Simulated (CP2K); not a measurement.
# GFN0-xTB run of AlH2BrF− (SMILES [F][AlH2-][Br])

Aim: the energy change on altering one bond length of AlH2BrF− at GFN0-xTB, from 2 runs. 

The calculation is run with CP2K 2026.2.

5 further runs of the same task are left out: 2 that didn't finish, 3 set aside as unsound or not needed.

## Step 1: The structure to begin with

AlH2BrF− has 5 atoms, charge -1, and is taken as a singlet. SMILES: `[F][AlH2-][Br]`. Geometry: a GFN2-xTB relaxation, a rough one for these elements and not checked as a minimum.

Bond lengths: F1–Al2 1.688 Å, Al2–Br3 2.316 Å, Al2–H4 1.582 Å, Al2–H5 1.582 Å. Angles: F1–Al2–Br3 111.0°, F1–Al2–H4 109.8°, F1–Al2–H5 109.9°, Br3–Al2–H4 106.2°, Br3–Al2–H5 106.2°, H4–Al2–H5 113.6°.

## Step 2: The energy at GFN0-xTB

The input, molecule.pdb:

```
HETATM    1 F    MOL A   1      -1.213   0.306   1.208  1.00  0.00           F
HETATM    2 Al   MOL A   1      -0.128   0.083  -0.066  1.00  0.00          AL
HETATM    3 Br   MOL A   1       1.755  -1.068   0.638  1.00  0.00          BR
HETATM    4 H    MOL A   1      -0.796  -0.807  -1.191  1.00  0.00           H
HETATM    5 H    MOL A   1       0.383   1.486  -0.589  1.00  0.00           H
END
```

The input, run.inp:

```
&GLOBAL
    PROJECT run
    RUN_TYPE ENERGY
    PRINT_LEVEL MEDIUM
&END GLOBAL

&FORCE_EVAL
    METHOD Quickstep
    &DFT
        CHARGE -1
        ! Quickstep
        &QS
            METHOD XTB
            EPS_DEFAULT 1.0E-10
            &XTB
                GFN_TYPE 0
                CHECK_ATOMIC_CHARGES F
            &END XTB
        &END QS
        ! no periodic images
        &POISSON
            PERIODIC NONE
            POISSON_SOLVER ANALYTIC
        &END POISSON
        ! SCF settings
        &SCF
            SCF_GUESS ATOMIC
            EPS_SCF 1.0E-06
            MAX_SCF 150
            ADDED_MOS 4
            &DIAGONALIZATION
                ALGORITHM STANDARD
            &END DIAGONALIZATION
            &MIXING
                METHOD DIRECT_P_MIXING
                ALPHA 0.4
            &END MIXING
            &SMEAR ON
                METHOD FERMI_DIRAC
                ELECTRONIC_TEMPERATURE [K] 300
            &END SMEAR
        &END SCF
        ! extra output
        &PRINT
            &MOMENTS
                PERIODIC F
                REFERENCE COM
                MAX_MOMENT 1
            &END MOMENTS
            &MO ON
                ENERGIES T
                OCCUPATION_NUMBERS T
                NDIGITS 6
                &EACH
                    QS_SCF 0
                &END EACH
                ADD_LAST NUMERIC
            &END MO
            &HIRSHFELD OFF
            &END HIRSHFELD
        &END PRINT
    &END DFT
    ! atoms, cell and kinds
    &SUBSYS
        &CELL
            ABC 13 12.6 12.4
            PERIODIC NONE
        &END CELL
        &TOPOLOGY
            COORD_FILE_NAME molecule.pdb
            COORD_FILE_FORMAT PDB
            CONN_FILE_FORMAT OFF
            &CENTER_COORDINATES
            &END CENTER_COORDINATES
        &END TOPOLOGY
    &END SUBSYS
&END FORCE_EVAL
```

Started as:

```console
OMP_NUM_THREADS=1 cp2k.psmp -i run.inp -o run.out
```

The log of the run:

```text
CP2K| version string:                                       CP2K version 2026.2
[...]
 GLOBAL| Method name                                                        CP2K
[...]
 GLOBAL| Run type                                                         ENERGY
[...]
                             - Atoms:                                          5
[...]
                             - Spherical basis functions:                     26
[...]
 Number of electrons:                                                         20
[...]
  Fermi energy:                                                -0.17926206180373
[...]
 TB_DIPOLE| Moment [Debye]          3.71445464      -2.18857222       1.07363550
 TB_DIPOLE| Derivative [a.u.]       0.00000000       0.00000000       0.00000000
[...]
 ENERGY| Total FORCE_EVAL ( QS ) energy [hartree]            -11.577244690939379
[...]
```

Wall time 0.2 s (1 thread of Arm Neoverse V2, shared host).

## Step 3: The distorted shape, same level

The input, molecule.pdb:

```
HETATM    1 F    MOL A   1      -1.873   0.708   0.962  1.00  0.00           F
HETATM    2 Al   MOL A   1      -0.787   0.485  -0.312  1.00  0.00          AL
HETATM    3 Br   MOL A   1       1.755  -1.068   0.638  1.00  0.00          BR
HETATM    4 H    MOL A   1      -1.456  -0.404  -1.438  1.00  0.00           H
HETATM    5 H    MOL A   1      -0.276   1.889  -0.835  1.00  0.00           H
END
```

The input, molecule.inp:

```
&FORCE_EVAL
   METHOD Quickstep
   &DFT
      CHARGE -1
      MULTIPLICITY 1
      &QS
         METHOD XTB
         EPS_DEFAULT 1.0E-10
         &XTB
            GFN_TYPE 0
            CHECK_ATOMIC_CHARGES F
         &END XTB
      &END QS
      &POISSON
         PERIODIC NONE
         POISSON_SOLVER ANALYTIC
      &END POISSON
      &SCF
         SCF_GUESS ATOMIC
         EPS_SCF 1.0E-06
         MAX_SCF 150
         ADDED_MOS 4
         &DIAGONALIZATION
            ALGORITHM STANDARD
         &END DIAGONALIZATION
         &MIXING
            METHOD DIRECT_P_MIXING
            ALPHA 0.4
         &END MIXING
         &SMEAR ON
            METHOD FERMI_DIRAC
            ELECTRONIC_TEMPERATURE [K] 300
         &END SMEAR
      &END SCF
      &PRINT
         &MOMENTS
            PERIODIC F
            REFERENCE COM
            MAX_MOMENT 1
         &END MOMENTS
         &MO ON
            ENERGIES T
            OCCUPATION_NUMBERS T
            NDIGITS 6
            &EACH
               QS_SCF 0
            &END EACH
            ADD_LAST NUMERIC
         &END MO
         &HIRSHFELD OFF
         &END HIRSHFELD
      &END PRINT
   &END DFT
   &SUBSYS
      &CELL
         ABC [angstrom] 13.6 13 12.4
         PERIODIC NONE
      &END CELL
      &TOPOLOGY
         COORD_FILE_NAME molecule.pdb
         COORD_FILE_FORMAT PDB
         CONN_FILE_FORMAT OFF
         &CENTER_COORDINATES
         &END CENTER_COORDINATES
      &END TOPOLOGY
   &END SUBSYS
&END FORCE_EVAL

&GLOBAL
   PROJECT_NAME molecule
   RUN_TYPE ENERGY
   PRINT_LEVEL MEDIUM
&END GLOBAL
```

Started as:

```console
OMP_NUM_THREADS=1 cp2k.psmp -i molecule.inp -o molecule.out
```

The log of the run:

```text
CP2K| version string:                                       CP2K version 2026.2
[...]
 GLOBAL| Method name                                                        CP2K
[...]
 GLOBAL| Run type                                                         ENERGY
[...]
                             - Atoms:                                          5
[...]
                             - Spherical basis functions:                     26
[...]
 Number of electrons:                                                         20
[...]
  Fermi energy:                                                -0.25457250346738
[...]
 TB_DIPOLE| Moment [Debye]          0.23887680      -0.10818676      -0.06336906
 TB_DIPOLE| Derivative [a.u.]       0.00000000       0.00000000       0.00000000
[...]
 ENERGY| Total FORCE_EVAL ( QS ) energy [hartree]            -11.557590130573931
[...]
```

Run time: 0.2 s. Hardware: 1 thread of Arm Neoverse V2, shared host.

## Step 4: Summary of results

Level: GFN0-xTB.

| quantity | value |
| --- | --- |
| first shape: total energy | -11.57724 Eh |
| first shape: HOMO energy | -11.44 eV |
| first shape: LUMO energy | -3.98 eV |
| first shape: HOMO–LUMO gap | 7.46 eV |
| first shape: dispersion energy | -3.45 kJ/mol |
| distorted shape: total energy | -11.55759 Eh |
| distorted shape: HOMO energy | -11.35 eV |
| distorted shape: LUMO energy | -6.03 eV |
| distorted shape: HOMO–LUMO gap | 5.32 eV |
| distorted shape: dispersion energy | -3.14 kJ/mol |
| energy change with the Al2–Br3 bond stretched from 2.316 to 3.127 Å | 0.535 eV |

**Reading.** With the Al2–Br3 bond stretched from 2.316 to 3.127 Å the energy rises by 0.53 eV (12.3 kcal/mol). The first shape isn't relaxed at this level, so the change isn't measured from a minimum.
